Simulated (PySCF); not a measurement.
# C₃H₇ClFSi+: electronic excitations at several levels of theory

How much do the electronic excitations of C₃H₇ClFSi+ (`C[Si+](CF)CCl`) depend on the level of theory, and what does each level cost?

Computed with PySCF 2.14.0, with density-fitted response routines of our own, on a single molecule in the gas phase. Atoms are numbered from 0 throughout.

## Step 1: The starting structure

13 atoms, charge 1, multiplicity 1; geometry from: GFN2-xTB.

Bonds of the start (Å): C0–Si1 1.88, Si1–C2 1.92, C2–F3 1.37, Si1–C4 1.89, C4–Cl5 1.83, C0–H6 1.09, C0–H7 1.09, C0–H8 1.09, C2–H9 1.10, C2–H10 1.10, C4–H11 1.09, C4–H12 1.09.

## Step 2: Optimising the geometry at PBE0-D3(BJ)/def2-SVP

The job: settings as JSON, then the geometry in Å.

```
{"job": {"xc": "PBE0", "basis": "def2-SVP", "d3": "d3bj", "grid": 1, "kind": "geom"}, "charge": 1, "multiplicity": 1}
C     -0.585611     1.821463     0.522537
Si    -0.061683     0.132023    -0.106919
C      1.786831    -0.378247    -0.259303
F      1.824014    -1.652738    -0.762290
C     -1.233689    -1.293869    -0.489804
Cl    -1.192742    -1.882370     1.242077
H      0.080942     2.184049     1.307948
H     -0.576876     2.566564    -0.274135
H     -1.597288     1.795826     0.930375
H      2.358112     0.256145    -0.946585
H      2.308183    -0.399325     0.705268
H     -0.852130    -2.089366    -1.132026
H     -2.262451    -1.059672    -0.754870
```

What it wrote:

```text
step   0  E = -966.86725591  max force = 0.019244
step   1  E = -966.87690136  max force = 0.012655
step   2  E = -966.87950390  max force = 0.018898
step   3  E = -966.88061705  max force = 0.010286
step   4  E = -966.88138610  max force = 0.001984
step   5  E = -966.88151344  max force = 0.001533
step   6  E = -966.88155879  max force = 0.000940
step   7  E = -966.88157193  max force = 0.000596
step   8  E = -966.88157648  max force = 0.000290
optimisation converged
```

It took 56 s on 1 thread, shared host.

The steps of the relaxation:

| step | energy from step 0 (eV) | largest force component (eV/Å) |
| --- | --- | --- |
| 0 | 0.0000 | 0.9896 |
| 1 | -0.2625 | 0.6507 |
| 2 | -0.3333 | 0.9718 |
| 3 | -0.3636 | 0.5289 |
| 4 | -0.3845 | 0.1020 |
| 5 | -0.3880 | 0.0788 |
| 6 | -0.3892 | 0.0483 |
| 7 | -0.3896 | 0.0306 |
| 8 | -0.3897 | 0.0149 |

Close pairs (by a distance rule), those that changed most:

| bond | before (Å) | after (Å) | change (Å) |
| --- | --- | --- | --- |
| Si1–Cl5 | 2.675 | 2.260 | -0.415 |
| C4–Cl5 | 1.830 | 1.878 | +0.048 |
| C0–Si1 | 1.877 | 1.830 | -0.047 |
| Si1–C2 | 1.924 | 1.880 | -0.044 |
| Si1–C4 | 1.885 | 1.846 | -0.039 |
| C0–H7 | 1.091 | 1.104 | +0.013 |
| C2–H9 | 1.096 | 1.107 | +0.011 |
| C0–H8 | 1.091 | 1.100 | +0.009 |

The final coordinates are the input of the step that follows.

| at the end point | value |
| --- | --- |
| point group (found at 0.08 Å tolerance) | C1 |
| rotational constants (GHz, main isotopes) | 2.480, 2.070, 1.371 |


## Step 3: Ultraviolet spectrum: CAM-B3LYP/def2-SVPD

The job: settings as JSON, then the geometry in Å.

```
{"job": {"kind": "uv", "xc": "CAM-B3LYP", "basis": "def2-SVPD", "ip": true}, "charge": 1, "multiplicity": 1}
C     -0.590882     1.737454     0.520997
Si    -0.044953     0.065616     0.013692
C      1.753958    -0.421469    -0.230674
F      1.779546    -1.716089    -0.661387
C     -1.229876    -1.217967    -0.582369
Cl    -0.986356    -1.579773     1.244057
H      0.036257     2.127070     1.337812
H     -0.488618     2.419458    -0.341377
H     -1.643812     1.736047     0.839684
H      2.220521     0.247090    -0.978960
H      2.326643    -0.311737     0.707759
H     -0.844376    -2.080672    -1.139860
H     -2.292523    -1.003614    -0.746814
```

Method: TDDFT CAM-B3LYP/def2-SVPD, vertical, gas phase, core orbitals frozen in the response.

What it wrote:

```text
coarse grid: 11936 points
cycle   1  E = -967.1296426776  dE =  8.913e-01  |g| = 5.499e-01  |ddm| = 4.497e+00
cycle   2  E = -967.1289125540  dE =  7.301e-04  |g| = 6.339e-01  |ddm| = 1.466e+00
cycle   3  E = -967.2042191037  dE = -7.531e-02  |g| = 7.264e-02  |ddm| = 6.380e-01
cycle   4  E = -967.2050831290  dE = -8.640e-04  |g| = 2.524e-02  |ddm| = 1.300e-01
cycle   5  E = -967.2052281006  dE = -1.450e-04  |g| = 6.675e-03  |ddm| = 4.100e-02
cycle   6  E = -967.2052381482  dE = -1.005e-05  |g| = 2.082e-03  |ddm| = 1.066e-02
cycle   7  E = -967.2052393501  dE = -1.202e-06  |g| = 4.859e-04  |ddm| = 3.605e-03
final grid: 106504 points
cycle   8  E = -967.3235590239  dE = -2.111e-05  |g| = 4.096e-03  |ddm| = 4.203e-02
cycle   9  E = -967.3235583600  dE =  6.639e-07  |g| = 4.635e-03  |ddm| = 1.009e-02
cycle  10  E = -967.3235627858  dE = -4.426e-06  |g| = 3.886e-04  |ddm| = 4.549e-03
cycle  11  E = -967.3235628135  dE = -2.770e-08  |g| = 1.371e-04  |ddm| = 4.934e-04
cycle  12  E = -967.3235628179  dE = -4.361e-09  |g| = 3.274e-05  |ddm| = 2.049e-04
cycle  13  E = -967.3235628182  dE = -3.263e-10  |g| = 1.133e-05  |ddm| = 5.631e-05
converged SCF energy = -967.3235628182

Static polarisability (au): isotropic 68.340, principal 61.874 68.433 74.713

Singlet excitations
state   eV       nm        f      main configurations
  1   6.5223    190.1   0.00118   H->L 0.91
  2   6.9247    179.0   0.01536   H-1->L 0.26, H-1->L+1 0.25, H->L+1 0.22
  3   7.0280    176.4   0.00654   H-2->L+1 0.37, H-2->L 0.24, H-1->L 0.16
  4   7.3822    168.0   0.05609   H-1->L 0.45, H-1->L+1 0.32, H->L+1 0.09
  5   7.5478    164.3   0.00988   H-2->L 0.63, H-2->L+1 0.15, H->L+1 0.10
  6   7.7518    159.9   0.01280   H->L+1 0.40, H-2->L+1 0.28, H-1->L+1 0.11
  7   7.9957    155.1   0.03185   H-3->L 0.73
  8   8.2809    149.7   0.01804   H-4->L 0.70, H-3->L 0.09
  9   8.3973    147.6   0.02182   H->L+3 0.86
 10   8.7754    141.3   0.05550   H->L+2 0.43, H-3->L+1 0.31

Triplet excitations (Tamm-Dancoff, eV): 6.0039 6.1781 6.3385 6.6575
Vertical ionisation energy (delta-SCF) = 16.2356 eV
Vertical electron affinity (delta-SCF) = 4.4189 eV
```

Wall time 3.2 min (1 thread, shared host).

Frontier orbitals and where they lie:

| orbital | eV | atoms |
| --- | --- | --- |
| HOMO−3 | -16.36 | F3 44 %, C2 18 %, H9 8 % |
| HOMO−2 | -16.22 | Cl5 70 %, C4 12 %, F3 5 % |
| HOMO−1 | -15.90 | Cl5 27 %, C4 25 %, Si1 15 % |
| HOMO | -15.31 | F3 29 %, C2 25 %, Si1 17 % |
| LUMO | -5.14 | Si1 35 %, Cl5 26 %, C4 11 % |
| LUMO+1 | -4.58 | Cl5 37 %, C4 31 %, Si1 16 % |
| LUMO+2 | -3.42 | Si1 28 %, C0 15 %, Cl5 13 % |

With each of the 10 states as a Gaussian band of 0.4 eV half-width at 1/e, the curve within the window shown has maxima at 167 nm (ε 3,300), 145 nm (ε 3,100) L/(mol cm). Beyond the last state computed it falls off for lack of states. The curve at chosen wavelengths:

```json
{"nm": "137", "ε (L/mol/cm)": "1345"}
{"nm": "140", "ε (L/mol/cm)": "2390"}
{"nm": "143", "ε (L/mol/cm)": "2981"}
{"nm": "146", "ε (L/mol/cm)": "3054"}
{"nm": "149", "ε (L/mol/cm)": "2959"}
{"nm": "151", "ε (L/mol/cm)": "2898"}
{"nm": "154", "ε (L/mol/cm)": "2819"}
{"nm": "157", "ε (L/mol/cm)": "2782"}
{"nm": "160", "ε (L/mol/cm)": "2877"}
{"nm": "163", "ε (L/mol/cm)": "3102"}
{"nm": "166", "ε (L/mol/cm)": "3279"}
{"nm": "169", "ε (L/mol/cm)": "3204"}
{"nm": "172", "ε (L/mol/cm)": "2841"}
{"nm": "174", "ε (L/mol/cm)": "2499"}
{"nm": "177", "ε (L/mol/cm)": "1955"}
{"nm": "180", "ε (L/mol/cm)": "1455"}
{"nm": "183", "ε (L/mol/cm)": "1036"}
{"nm": "186", "ε (L/mol/cm)": "700"}
{"nm": "189", "ε (L/mol/cm)": "447"}
{"nm": "192", "ε (L/mol/cm)": "269"}
{"nm": "195", "ε (L/mol/cm)": "154"}
{"nm": "197", "ε (L/mol/cm)": "104"}
{"nm": "200", "ε (L/mol/cm)": "56"}
{"nm": "203", "ε (L/mol/cm)": "30"}
{"nm": "206", "ε (L/mol/cm)": "15"}
{"nm": "209", "ε (L/mol/cm)": "8"}
```

Ground-state properties from the same run:

| property | computed |
| --- | --- |
| polarisability (Å³) | 10.13 |
| HOMO–LUMO gap (eV) | 10.16 |
| −ε(HOMO) (eV) | 15.31 |

## Step 4: Ultraviolet spectrum: wB97X-D/def2-SVPD

The job, as its differences from that of step 3:

```diff
@@ -1,2 +1,2 @@
-{"job": {"kind": "uv", "xc": "CAM-B3LYP", "basis": "def2-SVPD", "ip": true}, "charge": 1, "multiplicity": 1}
+{"job": {"kind": "uv", "xc": "wB97X-D", "basis": "def2-SVPD", "ip": true}, "charge": 1, "multiplicity": 1}
 C     -0.590882     1.737454     0.520997
```

With the program's defaults for keys left out, this is: TDDFT wB97X-D/def2-SVPD, vertical, gas phase, core orbitals frozen in the response.

What it wrote:

```text
coarse grid: 11936 points
cycle   1  E = -967.1308183820  dE =  9.133e-01  |g| = 5.626e-01  |ddm| = 4.334e+00
cycle   2  E = -967.1478599555  dE = -1.704e-02  |g| = 5.875e-01  |ddm| = 1.455e+00
cycle   3  E = -967.2121624489  dE = -6.430e-02  |g| = 6.750e-02  |ddm| = 6.073e-01
cycle   4  E = -967.2129421898  dE = -7.797e-04  |g| = 2.386e-02  |ddm| = 1.261e-01
cycle   5  E = -967.2130788586  dE = -1.367e-04  |g| = 6.822e-03  |ddm| = 4.554e-02
cycle   6  E = -967.2130897214  dE = -1.086e-05  |g| = 1.891e-03  |ddm| = 1.289e-02
cycle   7  E = -967.2130908297  dE = -1.108e-06  |g| = 4.383e-04  |ddm| = 3.629e-03
final grid: 106504 points
cycle   8  E = -967.3340227066  dE = -8.546e-05  |g| = 6.651e-03  |ddm| = 1.256e-01
cycle   9  E = -967.3340232428  dE = -5.361e-07  |g| = 7.168e-03  |ddm| = 2.004e-02
cycle  10  E = -967.3340320639  dE = -8.821e-06  |g| = 4.835e-04  |ddm| = 5.833e-03
cycle  11  E = -967.3340321230  dE = -5.902e-08  |g| = 2.944e-04  |ddm| = 1.576e-03
cycle  12  E = -967.3340321431  dE = -2.012e-08  |g| = 5.518e-05  |ddm| = 5.216e-04
cycle  13  E = -967.3340321440  dE = -9.666e-10  |g| = 1.928e-05  |ddm| = 1.169e-04
converged SCF energy = -967.3340321440

Static polarisability (au): isotropic 68.053, principal 61.642 68.095 74.423

Singlet excitations
state   eV       nm        f      main configurations
  1   6.5085    190.5   0.00099   H->L 0.92
  2   6.9604    178.1   0.01414   H-1->L+1 0.28, H->L+1 0.25, H-1->L 0.20
  3   7.0792    175.1   0.00741   H-2->L+1 0.40, H-2->L 0.19, H-1->L 0.17
  4   7.3559    168.6   0.05669   H-1->L 0.49, H-1->L+1 0.27, H->L+1 0.08
  5   7.5550    164.1   0.01025   H-2->L 0.68, H->L+1 0.12, H-2->L+1 0.09
  6   7.7103    160.8   0.01293   H->L+1 0.38, H-2->L+1 0.30, H-1->L+1 0.11
  7   7.9521    155.9   0.03028   H-3->L 0.78
  8   8.3092    149.2   0.01990   H-4->L 0.76
  9   8.4778    146.2   0.02240   H->L+3 0.87
 10   8.7703    141.4   0.00986   H-3->L+1 0.68, H-1->L+1 0.09

Triplet excitations (Tamm-Dancoff, eV): 6.0726 6.2133 6.4185 6.6572
Vertical ionisation energy (delta-SCF) = 16.1626 eV
Vertical electron affinity (delta-SCF) = 4.3273 eV
```

Wall time 3.1 min (1 thread, shared host).

Key values: HOMO -15.78 eV, LUMO -4.43 eV; lowest singlet 6.51 eV.

(Continued in part 2 of 2.)
